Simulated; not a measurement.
# BAs: the cost of one run

Method: DFT HSE06, scalar-relativistic, plane waves, PAW.

**1. The system as given**

It takes space group F-43m (No. 216, cubic). The conventional cell has a = 4.778 Å, b = 4.778 Å, c = 4.778 Å, α = 90.00°, β = 90.00°, γ = 90.00°. B (site symmetry -43m) has 4 As at 2.07 Å as nearest neighbours. Around As (site symmetry -43m) lie 4 B at 2.07 Å.

As a file:

```cif
data_structure
_symmetry_space_group_name_H-M 'F-43m'
_symmetry_Int_Tables_number 216
_cell_length_a 4.7778
_cell_length_b 4.7778
_cell_length_c 4.7778
_cell_angle_alpha 90.000
_cell_angle_beta 90.000
_cell_angle_gamma 90.000
_cell_volume 109.06
loop_
_atom_site_label
_atom_site_type_symbol
_atom_site_symmetry_multiplicity
_atom_site_Wyckoff_symbol
_atom_site_fract_x
_atom_site_fract_y
_atom_site_fract_z
_atom_site_occupancy
B1 B 4 a 0.00000 0.00000 0.00000 1
As1 As 4 d 0.25000 0.25000 0.75000 1
```

**2. Phonons: BAs, no spin**

File input.yaml:

```yaml
crystal:
  lattice:
    - [0.0, 2.3889, 2.3889]
    - [2.3889, 0.0, 2.3889]
    - [2.3889, 2.3889, 0.0]
  atoms:
    - { symbol: B, position: [0.0, 0.0, 0.0] }
    - { symbol: As, position: [0.25, 0.25, 0.25] }
scf:
  occupations: { method: fixed }
output: {}
hamiltonian:
  xc: hse06
kpoints:
  mp_grid: { grid: [6, 6, 6] }
phonons:
  method: dfpt
  dielectric: true
  rigid_motions: translations
```

Run with:

```
$ dft run input.yaml --threads 4 --pin off --max-ram 10240MiB --backend cpu --events-out ev --progress --plain --runs-dir out
```

Q: Estimate wall time and peak memory on 4 threads of Intel Xeon 6975P-C (Granite Rapids), shared host.

About 22 s, with a peak of 1.1 GiB.
